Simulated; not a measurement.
# TbBr3: a trial structure relaxed

The task: take a trial cell of TbBr3 to zero force and stress.

Method: DFT PBE, scalar-relativistic, plane waves, PAW; 4f electrons in the core of a trivalent norm-conserving potential.

### Step 1. The structure to begin with

Symmetry: Fm-3m, No. 225, cubic system. The conventional cell has a = 8.716 Å, b = 8.716 Å, c = 8.716 Å, α = 90.00°, β = 90.00°, γ = 90.00°. Around Tb (site symmetry m-3m) lie 8 Br at 3.77 Å. Br (site symmetry m-3m) has 8 Br at 3.77 Å as nearest neighbours. Br (site symmetry -43m) has 4 Tb at 3.77 Å and 4 Br at 3.77 Å as nearest neighbours.

Coordinates:

```cif
data_structure
_symmetry_space_group_name_H-M 'Fm-3m'
_symmetry_Int_Tables_number 225
_cell_length_a 8.7163
_cell_length_b 8.7163
_cell_length_c 8.7163
_cell_angle_alpha 90.000
_cell_angle_beta 90.000
_cell_angle_gamma 90.000
_cell_volume 662.21
loop_
_atom_site_label
_atom_site_type_symbol
_atom_site_symmetry_multiplicity
_atom_site_Wyckoff_symbol
_atom_site_fract_x
_atom_site_fract_y
_atom_site_fract_z
_atom_site_occupancy
Tb1 Tb 4 a 0.00000 0.00000 0.00000 1
Br1 Br 4 b 0.50000 0.00000 0.00000 1
Br2 Br 8 c 0.25000 0.75000 0.75000 1
```

The cell is invented: species swapped into a database cell of LaMg3 (Fm-3m, No. 225), with Tb on the La sites and Br on the Mg sites. Its size is a rough estimate.

### Step 2. The guess as it stands, on a coarse mesh

File input.yaml:

```yaml
crystal:
  lattice:
    - [0.0, 4.35815578, 4.35815578]
    - [4.35815578, 0.0, 4.35815578]
    - [4.35815578, 4.35815578, 0.0]
  atoms:
    - { symbol: Tb, position: [0.0, 0.0, 0.0] }
    - { symbol: Br, position: [0.5, 0.5, 0.5] }
    - { symbol: Br, position: [0.25, 0.25, 0.25] }
    - { symbol: Br, position: [0.75, 0.75, 0.75] }
basis:
  ecutwfc: 690
kpoints:
  mp_grid: { grid: [4, 4, 4] }
hamiltonian:
  xc: pbe
  pseudopotentials:
    kind: paw
    paw: { Tb: "pseudopotentials/pbe/nc/lanthanide_3plus/Tb.nc.paw" }
scf:
  occupations: { method: gaussian, width: 0.1 }
  lower_state_search: "off"
output:
  forces: true
  stress: true
  eigenvalues: true
```

Run with:

```bash
$ dft run input.yaml --threads 1 --pin off --max-ram 2560MiB --backend cpu --events-out ev --progress --plain --runs-dir out
```

Log, shortened:

```text
Warning: RAYON_NUM_THREADS=1 ignored (pool sized by the plan → 1); use --threads N
Tb: read from a norm-conserving record beside PAW files; such a site has no one-centre terms, and under a hybrid no exact exchange with its core (scaled_semilocal), whatever hamiltonian.pseudopotentials.frozen_core_exchange says
[...]
Pseudopotentials: kind: paw
Pseudopotential: Tb, nc, valence charge 11, recommended cutoff 680.284656 eV (normal), <dir>
Pseudopotential: Br, paw, valence charge 7, recommended cutoff 420 eV (normal), Br.paw
Functional definition: PBE
[...]
Crystal: 4 atoms, lattice volume = 165.553 Å³
Basis set: ecut = 690 eV, 6855 PW (Γ), exchange–correlation on 108×108×108 points (8 copies of the dense FFT grid, shifted against one another)
[...]
E sigma→0 (E₀):  -9512.353565 eV
Fermi energy:    2.751342 eV
[...]
--- Forces (eV/Å), atoms counted from 1 ---
  atom   1  Tb    -0.00000000     0.00000000     0.00000000
  atom   2  Br     0.00000000     0.00000000     0.00000000
  atom   3  Br    -0.00000000    -0.00000000     0.00000000
  atom   4  Br    -0.00000000    -0.00000000     0.00000000
[...]
--- Stress (GPa, compression-positive) ---
       -8.307701       0.000000      -0.000000
        0.000000      -8.307701       0.000000
       -0.000000       0.000000      -8.307701
  P = ⅓ Tr σ = -8.3077 GPa (-83.077 kbar)
--- Band table (eV; the first three rows and the last of 8) ---
  k-point 0: bands = ["-46.7118", "-23.1169", "-23.1169", "-23.1169", "-11.3469", "-11.1077", "-10.0082", "0.1096", "0.1096", "0.1096", "0.7759", "0.7759", "0.7759", "1.9600", "1.9600", "1.9600", "3.1278", "3.5101", "3.5101", "4.2937"]
[...]
```

It took 9.3 s on 1 thread of Arm Neoverse N1, shared host; peak memory 0.43 GiB.

Read-out: pressure -8.3 GPa, largest force 0.00 eV/Å, gap on this mesh 0.78 eV. A guess like this is first relaxed loosely on the coarse mesh.

### Step 3. A loose first relaxation

Edit input.yaml of step 2 so:

```diff
@@ -26 +26,6 @@
   eigenvalues: true
+relax:
+  adjacent_minimum: "off"
+  f_tol: 0.04
+  max_steps: 70
+  cell: { stress_tol: 0.4 }
```

Run with:

```bash
$ dft run input.yaml --threads 1 --pin off --max-ram 2560MiB --backend cpu --events-out ev --progress --plain --runs-dir out
```

Log:

```text
Warning: RAYON_NUM_THREADS=1 ignored (pool sized by the plan → 1); use --threads N
Tb: read from a norm-conserving record beside PAW files; such a site has no one-centre terms, and under a hybrid no exact exchange with its core (scaled_semilocal), whatever hamiltonian.pseudopotentials.frozen_core_exchange says
Engine: dft, aarch64-unknown-linux-gnu
[... 4 set-up lines as earlier in the session ...]
  parameter kappa = 0.804
  parameter beta = 0.06672455060314922
  exchange = pbe_x(kappa = kappa, mu = beta*pi^2/3)
  correlation = pbe_c(beta = beta)
Crystal: 4 atoms, lattice volume = 165.553 Å³
Basis set: ecut = 690 eV, 6855 PW (Γ), exchange–correlation on 108×108×108 points (8 copies of the dense FFT grid, shifted against one another)
Bands: 20, of which v1, the nominal top of the filled ones, is band 16 counted from 1 (15 counted from 0)
Symmetry: 48 space group operations
Space group: Fm-3m (ITA 225), of the structure as read, at distance tolerance 5.5e-5 Å
k-points: 8 of 64
Non-local potential: Tb, projectors of the file, l = 0: 2, l = 1: 2, l = 2: 2, l = 3: 1
Non-local potential: Br, projectors of the file, l = 0: 2, l = 1: 2, l = 2: 2
PAW form: soft (Blöchl's): semilocal exchange-correlation on the pseudo side does not see the compensation charge
PAW one-centre angular grid: Br, 110 points (default); XC on 64 Gauss nodes
Initial density: superposition of atomic densities (chi_scale 0.1, normalization cell)
Initial wavefunctions: pseudopotential atomic-orbital guess
Functional: x = pbe(κ = 0.804, μ = 0.2195149727645171), c = pbe(β = 0.06672455060314922)
SCF iter   1: F=—  HF=-9515.398921 eV  |F-HF|=—  |Δ(HF+E_count)|=         —  Δρ=3.36e-2  dr2=8.23e0  ethr=3.10e-3  ⟨swp⟩=6.9  Hψ=735  notcnv=0
preconditioner: auto → Resta (q_TF=auto, 2.075 Å⁻¹)  ε∞=3.7  [insulator: Δε(μ)=2.901 eV  Ē_g=8.656 eV  σ=0.100 eV  W_gap=1.00  n_scr=26 (ndim 8)  ℏωp=14.1 eV  f_vac=0.000  D(μ)=0.00/eV (n_scr^D=0)  ε∞_Penn≈3.7]
SCF iter   2: F=—  HF=-9512.904240 eV  |F-HF|=—  |Δ(HF+E_count)|=    2.49e0  Δρ=1.60e-2  dr2=1.95e0  ethr=3.10e-3  ⟨swp⟩=3.6  Hψ=426  notcnv=0
SCF iter   3: F=—  HF=-9512.403336 eV  |F-HF|=—  |Δ(HF+E_count)|=   5.01e-1  Δρ=9.94e-3  dr2=3.85e-1  ethr=3.10e-3  ⟨swp⟩=4.1  Hψ=461  notcnv=0
SCF iter   4: F=—  HF=-9512.390588 eV  |F-HF|=—  |Δ(HF+E_count)|=   1.27e-2  Δρ=4.63e-3  dr2=1.76e-1  ethr=1.20e-3  ⟨swp⟩=3.1  Hψ=313  notcnv=0
SCF iter   5: F=—  HF=-9512.367850 eV  |F-HF|=—  |Δ(HF+E_count)|=   2.27e-2  Δρ=2.80e-3  dr2=6.62e-2  ethr=5.51e-4  ⟨swp⟩=1.2  Hψ=194  notcnv=0
SCF iter   6: F=—  HF=-9512.354669 eV  |F-HF|=—  |Δ(HF+E_count)|=   1.32e-2  Δρ=8.25e-4  dr2=5.73e-3  ethr=2.07e-4  ⟨swp⟩=2.1  Hψ=243  notcnv=0
SCF iter   7: F=—  HF=-9512.353595 eV  |F-HF|=—  |Δ(HF+E_count)|=   1.07e-3  Δρ=1.46e-4  dr2=1.72e-4  ethr=1.79e-5  ⟨swp⟩=2.5  Hψ=255  notcnv=0
SCF iter   8: F=—  HF=-9512.353600 eV  |F-HF|=—  |Δ(HF+E_count)|=   5.57e-6  Δρ=6.21e-5  dr2=9.15e-6  ethr=5.38e-7  ⟨swp⟩=2.1  Hψ=272  notcnv=0
SCF iter   9: F=—  HF=-9512.353572 eV  |F-HF|=—  |Δ(HF+E_count)|=   2.89e-5  Δρ=8.37e-5  dr2=3.63e-5  ethr=2.86e-8  ⟨swp⟩=2.6  Hψ=309  notcnv=0
SCF iter  10: F=—  HF=-9512.353565 eV  |F-HF|=—  |Δ(HF+E_count)|=   6.62e-6  Δρ=2.40e-5  dr2=8.07e-7  ethr=2.86e-8  ⟨swp⟩=2.1  Hψ=229  notcnv=0
SCF iter  11: F=-9512.353565 eV  HF=-9512.353565 eV  |F-HF|=4.68e-9  |Δ(HF+E_count)|=   3.53e-7  Δρ=1.94e-6  dr2=7.01e-9  ethr=3.13e-10  ⟨swp⟩=6.1  Hψ=979  notcnv=0
SCF 1 converged in 11 iterations: F = -9512.353565 eV  dr2 = 7.01e-9
relax step   1: F+E_penalty+E_count = -9512.35356459 eV  Δ(F+E_penalty+E_count) = +0.000e0 eV  max|allowed force component| = 1.156e-17 eV/Å  Δτ_max = 0.0000 Å  P = -8.308 GPa  Ω = 165.553 Å³  (11 SCF iters, dr2 threshold 1.00e-7 eV, accepted)
Crystal: 4 atoms, lattice volume = 142.502 Å³
Basis set: ecut = 690 eV, 5961 PW (Γ), exchange–correlation on 108×108×108 points (8 copies of the dense FFT grid, shifted against one another)
Initial density: handed on by an earlier stage of this run
Initial wavefunctions: those handed on with the density
iter 1 solved again at ethr=3.74e-5 eV; its pass at ethr=3.10e-3 eV (dr2=1.20e-2 eV) is discarded
SCF iter   1: F=—  HF=-9513.557078 eV  |F-HF|=—  |Δ(HF+E_count)|=         —  Δρ=2.31e-3  dr2=1.19e-2  ethr=3.74e-5  ⟨swp⟩=2.5  Hψ=1219  notcnv=0
preconditioner: auto → none  [insulator: Δε(μ)=1.191 eV  Ē_g=6.477 eV  σ=0.100 eV  W_gap=1.00  n_scr=14 (ndim 8)  ℏωp=15.2 eV  f_vac=0.000  D(μ)=0.00/eV (n_scr^D=0)  ε∞_Penn≈6.5]
SCF iter   2: F=—  HF=-9513.557555 eV  |F-HF|=—  |Δ(HF+E_count)|=   4.77e-4  Δρ=1.33e-3  dr2=5.67e-3  ethr=3.71e-5  ⟨swp⟩=2.1  Hψ=233  notcnv=0
SCF iter   3: F=—  HF=-9513.556871 eV  |F-HF|=—  |Δ(HF+E_count)|=   6.84e-4  Δρ=7.25e-4  dr2=6.88e-4  ethr=1.77e-5  ⟨swp⟩=2.1  Hψ=217  notcnv=0
SCF iter   4: F=—  HF=-9513.557303 eV  |F-HF|=—  |Δ(HF+E_count)|=   4.32e-4  Δρ=3.40e-4  dr2=3.69e-4  ethr=2.15e-6  ⟨swp⟩=2.2  Hψ=238  notcnv=0
SCF iter   5: F=—  HF=-9513.557264 eV  |F-HF|=—  |Δ(HF+E_count)|=   3.93e-5  Δρ=5.48e-5  dr2=3.23e-6  ethr=1.15e-6  ⟨swp⟩=2.2  Hψ=224  notcnv=0
SCF iter   6: F=—  HF=-9513.557268 eV  |F-HF|=—  |Δ(HF+E_count)|=   4.40e-6  Δρ=1.77e-5  dr2=5.72e-7  ethr=1.01e-8  ⟨swp⟩=3.4  Hψ=342  notcnv=0
SCF iter   7: F=-9513.557268 eV  HF=-9513.557268 eV  |F-HF|=4.94e-9  |Δ(HF+E_count)|=   3.49e-7  Δρ=2.68e-6  dr2=1.71e-8  ethr=1.25e-9  ⟨swp⟩=7.5  Hψ=858  notcnv=0
SCF 2 converged in 7 iterations: F = -9513.557268 eV  dr2 = 1.71e-8
relax step   2: F+E_penalty+E_count = -9513.55726839 eV  Δ(F+E_penalty+E_count) = -1.204e0 eV  max|allowed force component| = 8.442e-17 eV/Å  Δτ_max = 0.0000 Å  P = -8.224 GPa  Ω = 142.502 Å³  energy of the carried Pulay correction = +2.726e-4 eV  (7 SCF iters, dr2 threshold 4.00e-7 eV, accepted)
Crystal: 4 atoms, lattice volume = 121.697 Å³
Basis set: ecut = 690 eV, 5029 PW (Γ), exchange–correlation on 108×108×108 points (8 copies of the dense FFT grid, shifted against one another)
iter 1 solved again at ethr=1.21e-4 eV; its pass at ethr=3.10e-3 eV (dr2=3.88e-2 eV) is discarded
SCF iter   1: F=—  HF=-9514.541536 eV  |F-HF|=—  |Δ(HF+E_count)|=         —  Δρ=3.65e-3  dr2=4.02e-2  ethr=1.21e-4  ⟨swp⟩=2.1  Hψ=1155  notcnv=0
preconditioner: auto → none  [insulator: Δε(μ)=1.475 eV  Ē_g=7.219 eV  σ=0.100 eV  W_gap=1.00  n_scr=14 (ndim 8)  ℏωp=16.5 eV  f_vac=0.000  D(μ)=0.00/eV (n_scr^D=0)  ε∞_Penn≈6.2]
SCF iter   2: F=—  HF=-9514.537326 eV  |F-HF|=—  |Δ(HF+E_count)|=   4.21e-3  Δρ=2.50e-3  dr2=1.87e-2  ethr=1.21e-4  ⟨swp⟩=3.0  Hψ=290  notcnv=0
SCF iter   3: F=—  HF=-9514.533292 eV  |F-HF|=—  |Δ(HF+E_count)|=   4.03e-3  Δρ=9.25e-4  dr2=9.02e-4  ethr=5.84e-5  ⟨swp⟩=2.1  Hψ=229  notcnv=0
SCF iter   4: F=—  HF=-9514.533625 eV  |F-HF|=—  |Δ(HF+E_count)|=   3.34e-4  Δρ=2.65e-4  dr2=1.14e-4  ethr=2.82e-6  ⟨swp⟩=2.9  Hψ=270  notcnv=0
SCF iter   5: F=—  HF=-9514.533617 eV  |F-HF|=—  |Δ(HF+E_count)|=   8.58e-6  Δρ=7.41e-5  dr2=6.95e-6  ethr=3.56e-7  ⟨swp⟩=2.1  Hψ=243  notcnv=0
SCF iter   6: F=—  HF=-9514.533620 eV  |F-HF|=—  |Δ(HF+E_count)|=   3.48e-6  Δρ=2.23e-5  dr2=6.43e-7  ethr=2.17e-8  ⟨swp⟩=2.9  Hψ=280  notcnv=0
SCF iter   7: F=-9514.533621 eV  HF=-9514.533621 eV  |F-HF|=1.12e-8  |Δ(HF+E_count)|=   4.41e-7  Δρ=4.19e-6  dr2=2.16e-8  ethr=1.25e-9  ⟨swp⟩=7.2  Hψ=854  notcnv=0
SCF 3 converged in 7 iterations: F = -9514.533621 eV  dr2 = 2.16e-8
relax step   3: F+E_penalty+E_count = -9514.53362082 eV  Δ(F+E_penalty+E_count) = -9.764e-1 eV  max|allowed force component| = 1.203e-16 eV/Å  Δτ_max = 0.0000 Å  P = -6.362 GPa  Ω = 121.697 Å³  energy of the carried Pulay correction = +5.564e-4 eV  (7 SCF iters, dr2 threshold 4.00e-7 eV, accepted)
Crystal: 4 atoms, lattice volume = 103.022 Å³
Basis set: ecut = 690 eV, 4279 PW (Γ), exchange–correlation on 108×108×108 points (8 copies of the dense FFT grid, shifted against one another)
iter 1 solved again at ethr=2.69e-4 eV; its pass at ethr=3.10e-3 eV (dr2=8.60e-2 eV) is discarded
SCF iter   1: F=—  HF=-9515.031978 eV  |F-HF|=—  |Δ(HF+E_count)|=         —  Δρ=5.47e-3  dr2=8.59e-2  ethr=2.69e-4  ⟨swp⟩=1.9  Hψ=1150  notcnv=0
preconditioner: auto → none  [insulator: Δε(μ)=1.419 eV  Ē_g=8.080 eV  σ=0.100 eV  W_gap=1.00  n_scr=14 (ndim 8)  ℏωp=17.9 eV  f_vac=0.000  D(μ)=0.00/eV (n_scr^D=0)  ε∞_Penn≈5.9]
SCF iter   2: F=—  HF=-9515.016196 eV  |F-HF|=—  |Δ(HF+E_count)|=   1.58e-2  Δρ=3.56e-3  dr2=2.73e-2  ethr=2.69e-4  ⟨swp⟩=3.1  Hψ=321  notcnv=0
SCF iter   3: F=—  HF=-9515.009695 eV  |F-HF|=—  |Δ(HF+E_count)|=   6.50e-3  Δρ=1.20e-3  dr2=1.31e-3  ethr=8.55e-5  ⟨swp⟩=2.6  Hψ=245  notcnv=0
SCF iter   4: F=—  HF=-9515.009782 eV  |F-HF|=—  |Δ(HF+E_count)|=   8.72e-5  Δρ=2.82e-4  dr2=8.26e-5  ethr=4.09e-6  ⟨swp⟩=3.1  Hψ=287  notcnv=0
SCF iter   5: F=—  HF=-9515.009778 eV  |F-HF|=—  |Δ(HF+E_count)|=   3.88e-6  Δρ=7.11e-5  dr2=5.59e-6  ethr=2.58e-7  ⟨swp⟩=2.1  Hψ=247  notcnv=0
SCF iter   6: F=—  HF=-9515.009780 eV  |F-HF|=—  |Δ(HF+E_count)|=   1.26e-6  Δρ=2.66e-5  dr2=6.72e-7  ethr=1.75e-8  ⟨swp⟩=3.0  Hψ=263  notcnv=0
SCF iter   7: F=-9515.009780 eV  HF=-9515.009780 eV  |F-HF|=4.55e-11  |Δ(HF+E_count)|=   3.39e-7  Δρ=5.40e-6  dr2=3.91e-8  ethr=1.25e-9  ⟨swp⟩=7.4  Hψ=873  notcnv=0
SCF 4 converged in 7 iterations: F = -9515.009780 eV  dr2 = 3.91e-8
relax step   4: F+E_penalty+E_count = -9515.00977987 eV  Δ(F+E_penalty+E_count) = -4.762e-1 eV  max|allowed force component| = 1.272e-16 eV/Å  Δτ_max = 0.0000 Å  P = -0.867 GPa  Ω = 103.022 Å³  energy of the carried Pulay correction = +8.486e-4 eV  (7 SCF iters, dr2 threshold 4.00e-7 eV, accepted)
Crystal: 4 atoms, lattice volume = 100.591 Å³
Basis set: ecut = 690 eV, 4111 PW (Γ), exchange–correlation on 108×108×108 points (8 copies of the dense FFT grid, shifted against one another)
iter 1 solved again at ethr=7.89e-6 eV; its pass at ethr=3.10e-3 eV (dr2=2.52e-3 eV) is discarded
SCF iter   1: F=—  HF=-9515.014624 eV  |F-HF|=—  |Δ(HF+E_count)|=         —  Δρ=9.33e-4  dr2=2.54e-3  ethr=7.89e-6  ⟨swp⟩=3.0  Hψ=1035  notcnv=0
preconditioner: auto → none  [insulator: Δε(μ)=1.592 eV  Ē_g=8.392 eV  σ=0.100 eV  W_gap=1.00  n_scr=14 (ndim 8)  ℏωp=18.1 eV  f_vac=0.000  D(μ)=0.00/eV (n_scr^D=0)  ε∞_Penn≈5.7]
SCF iter   2: F=—  HF=-9515.014106 eV  |F-HF|=—  |Δ(HF+E_count)|=   5.18e-4  Δρ=6.13e-4  dr2=7.48e-4  ethr=7.89e-6  ⟨swp⟩=3.4  Hψ=309  notcnv=0
SCF iter   3: F=—  HF=-9515.013930 eV  |F-HF|=—  |Δ(HF+E_count)|=   1.76e-4  Δρ=1.98e-4  dr2=3.95e-5  ethr=2.34e-6  ⟨swp⟩=2.5  Hψ=247  notcnv=0
SCF iter   4: F=—  HF=-9515.013908 eV  |F-HF|=—  |Δ(HF+E_count)|=   2.20e-5  Δρ=4.88e-5  dr2=2.84e-6  ethr=1.23e-7  ⟨swp⟩=3.4  Hψ=273  notcnv=0
SCF iter   5: F=-9515.013908 eV  HF=-9515.013908 eV  |F-HF|=3.48e-8  |Δ(HF+E_count)|=   3.82e-7  Δρ=1.32e-5  dr2=1.64e-7  ethr=1.25e-9  ⟨swp⟩=8.2  Hψ=946  notcnv=0
SCF 5 converged in 5 iterations: F = -9515.013908 eV  dr2 = 1.64e-7
relax step   5: F+E_penalty+E_count = -9515.01390801 eV  Δ(F+E_penalty+E_count) = -4.128e-3 eV  max|allowed force component| = 4.626e-17 eV/Å  Δτ_max = 0.0000 Å  P = +0.356 GPa  Ω = 100.591 Å³  energy of the carried Pulay correction = +8.896e-4 eV  (5 SCF iters, dr2 threshold 4.00e-7 eV, accepted)
Basis set: ecut = 690 eV, 4111 PW (Γ), exchange–correlation on 90×90×90 points (8 copies of the dense FFT grid, shifted against one another)
Initial wavefunctions: pseudopotential atomic-orbital guess (no wavefunctions were taken with the density)
iter 1 solved again at ethr=6.60e-7 eV; its pass at ethr=3.10e-3 eV (dr2=2.11e-4 eV) is discarded
SCF iter   1: F=—  HF=-9515.013444 eV  |F-HF|=—  |Δ(HF+E_count)|=         —  Δρ=8.01e-5  dr2=4.99e-7  ethr=6.60e-7  ⟨swp⟩=4.6  Hψ=1388  notcnv=0
preconditioner: auto → none  [insulator: Δε(μ)=1.632 eV  Ē_g=8.429 eV  σ=0.100 eV  W_gap=1.00  n_scr=14 (ndim 8)  ℏωp=18.1 eV  f_vac=0.000  D(μ)=0.00/eV (n_scr^D=0)  ε∞_Penn≈5.6]
SCF iter   2: F=—  HF=-9515.013386 eV  |F-HF|=—  |Δ(HF+E_count)|=   5.81e-5  Δρ=4.02e-5  dr2=1.11e-7  ethr=1.56e-9  ⟨swp⟩=4.2  Hψ=405  notcnv=0
SCF iter   3: F=—  HF=-9515.013387 eV  |F-HF|=—  |Δ(HF+E_count)|=   1.32e-6  Δρ=8.07e-6  dr2=3.38e-8  ethr=3.47e-10  ⟨swp⟩=2.2  Hψ=290  notcnv=0
SCF iter   4: F=-9515.013388 eV  HF=-9515.013388 eV  |F-HF|=6.00e-10  |Δ(HF+E_count)|=   3.56e-8  Δρ=9.23e-7  dr2=4.94e-10  ethr=8.00e-12  ⟨swp⟩=6.0  Hψ=855  notcnv=0
SCF 6 converged in 4 iterations: F = -9515.013388 eV  dr2 = 4.94e-10
relax step   6: F+E_penalty+E_count = -9515.01338751 eV  Δ(F+E_penalty+E_count) = +5.205e-4 eV  max|allowed force component| = 7.401e-17 eV/Å  Δτ_max = 0.0000 Å  P = +0.354 GPa  Ω = 100.591 Å³  stress off target by 3.54e-1 GPa  SCF on the basis re-selected at this cell (its energy is not comparable with the rows above)  (4 SCF iters)
basis re-selected at this cell: Δ(F+E_penalty+E_count) = +5.205e-4 eV, ΔP = -0.002 GPa vs the last step (what re-selecting the basis moved, of the pressure what is left beyond the Pulay correction that the steps carried, after the strain that the cell walked since its last selection, with what the two solves' SCF thresholds leave and, on support functions, any second-order correction that the steps lacked; it is no measure of the basis error at this ecutwfc). The dense FFT grid was sized anew with the basis: this SCF ran on 45×45×45 points, the steps before it on 54×54×54, so part of this shift can come from that change (see relax.cell in the input reference). This SCF's stress stands 3.54e-1 GPa from its target on what of the cell is left free (relax.cell.stress_tol is 4.00e-1 GPa) and its largest allowed force component is 7.40e-17 eV/Å (relax.f_tol is 4.00e-2 eV/Å): within both
SCF converged after 4 iterations
Free energy (F): -9515.013388 eV
Harris-Foulkes:  -9515.013388 eV  (|F-HF|=6.00e-10)
Internal energy: -9515.013388 eV  (E = F + TS)
E sigma→0 (E₀):  -9515.013388 eV
Fermi energy:    8.296386 eV
--- Per-component energies (eV) ---
  E_band       = -125.307734
  E_kinetic    = 676.686906
  E_local      = -993.462646  (includes V_loc(G=0)·N_el)
  E_nonlocal   = 243.300843
  E_hartree    = 245.539828
  E_xc         = -1086.277693
  E_vxc        = -507.585980  (∫ρ·V_xc dr)
  E_paw        = -6740.481747  (= ΣΔE_a)
  E_vpaw       = -35.326407  (= ΣTr[D̂ρ^β])
  E_aug_tail   = -0.000000  (compensation charges beyond the density's cutoff)
  E_ewald      = -1860.318879
  E_smearing   = -0.000000  (= −TS)
  E_closure    = 0.000000  (closes the sum)
  Σ components = -9515.013388   (vs F -9515.013388, Δ=0.00e0)
--- Forces (eV/Å), atoms counted from 1 ---
  atom   1  Tb    -0.00000000    -0.00000000    -0.00000000
  atom   2  Br     0.00000000    -0.00000000    -0.00000000
  atom   3  Br     0.00000000     0.00000000    -0.00000000
  atom   4  Br    -0.00000000    -0.00000000     0.00000000
  max |Σ_I F_I| component: 2.78e-17 eV/Å
--- Stress (GPa, compression-positive) ---
        0.354451       0.000000      -0.000000
        0.000000       0.354451       0.000000
        0.000000       0.000000       0.354451
  P = ⅓ Tr σ = 0.3545 GPa (3.545 kbar)
--- Band table (eV; the first three rows and the last of 8) ---
  k-point 0: bands = ["-39.5664", "-16.0883", "-16.0883", "-16.0883", "-7.9414", "-6.6517", "-5.3648", "3.4938", "3.4938", "3.4938", "4.5797", "4.5797", "4.5797", "6.7294", "6.7294", "6.7294", "9.1093", "9.1093", "10.3478", "11.9373"]
  k-point 1: bands = ["-39.5663", "-16.0993", "-16.0894", "-16.0894", "-7.6914", "-6.7852", "-5.5622", "3.4222", "3.4346", "3.4346", "4.5513", "4.5513", "5.0054", "6.4724", "6.7085", "6.7085", "9.9111", "9.9111", "10.9961", "11.7212"]
  k-point 2: bands = ["-39.5662", "-16.1101", "-16.0905", "-16.0905", "-7.2115", "-7.1206", "-5.7806", "3.3312", "3.3330", "3.3330", "4.6241", "4.6241", "4.9854", "6.6788", "6.6788", "7.2209", "10.3537", "10.7402", "10.7402", "11.5960"]
  k-point 7: bands = ["-39.5661", "-16.1026", "-16.1026", "-16.0940", "-7.0433", "-7.0433", "-6.0729", "2.3102", "3.7559", "3.7559", "3.9883", "5.5303", "5.9174", "6.8970", "6.9186", "6.9186", "10.0432", "10.4200", "10.6422", "10.6422"]
--- Relaxed structure (5 steps of the walk, 5 accepted, 1 SCFs on fresh bases) ---
  F+E_penalty+E_count = -9515.01338751 eV   max|allowed force component| = 7.401e-17 eV/Å   (the final SCF, on the basis selected at the relaxed cell)
  cell:  # Å, volume = 100.5908 Å³
    - [-4.757007483836118e-34, 3.6912726295962655, 3.6912726295962655]
    - [3.6912726295962655, 1.0190744065791177e-34, 3.6912726295962655]
    - [3.6912726295962655, 3.6912726295962655, -2.8890361350577926e-34]
  atoms:
    - { symbol: Tb, position: [4.646426234485191e-34, -3.464536514902209e-34, -3.9927618131384205e-34] }
    - { symbol: Br, position: [0.5, 0.5, 0.5] }
    - { symbol: Br, position: [0.25, 0.25, 0.25] }
    - { symbol: Br, position: [0.7499999999999999, 0.7499999999999999, 0.7499999999999999] }
```

Run time: 46 s. Hardware: 1 thread of Arm Neoverse N1, shared host; peak memory 0.45 GiB.

The steps of the relaxation:

| step | E - E(step 1) (eV/cell) | largest force component (eV/Å) | pressure (GPa) | volume (Å³) |
| --- | --- | --- | --- | --- |
| 1 | 0.0000 | 0.0000 | -8.31 | 165.55 |
| 2 | -1.2037 | 0.0000 | -8.22 | 142.50 |
| 3 | -2.1801 | 0.0000 | -6.36 | 121.70 |
| 4 | -2.6562 | 0.0000 | -0.87 | 103.02 |
| 5 | -2.6603 | 0.0000 | 0.36 | 100.59 |
| 6 | -2.6598 | 0.0000 | 0.35 | 100.59 |

Step 1 is the start. Step 6 repeats the geometry before it on a plane-wave basis chosen anew for that cell, so its energy need not be comparable with the rows above.

Lengths and angles in the start's conventional setting:

|  | before | after | change |
| --- | --- | --- | --- |
| a (Å) | 8.716 | 7.383 | -15.3 % |
| b (Å) | 8.716 | 7.383 | -15.3 % |
| c (Å) | 8.716 | 7.383 | -15.3 % |
| volume (Å³/atom) | 41.39 | 25.15 | -39.2 % |
| shortest distance (Å) | 3.774 | 3.197 | -15.3 % |
| space group (0.01 Å) | Fm-3m | Fm-3m | same |

The run keeps the 48 symmetry operations of the start, so it could not have lowered the symmetry.

[end of part 1 of 2]
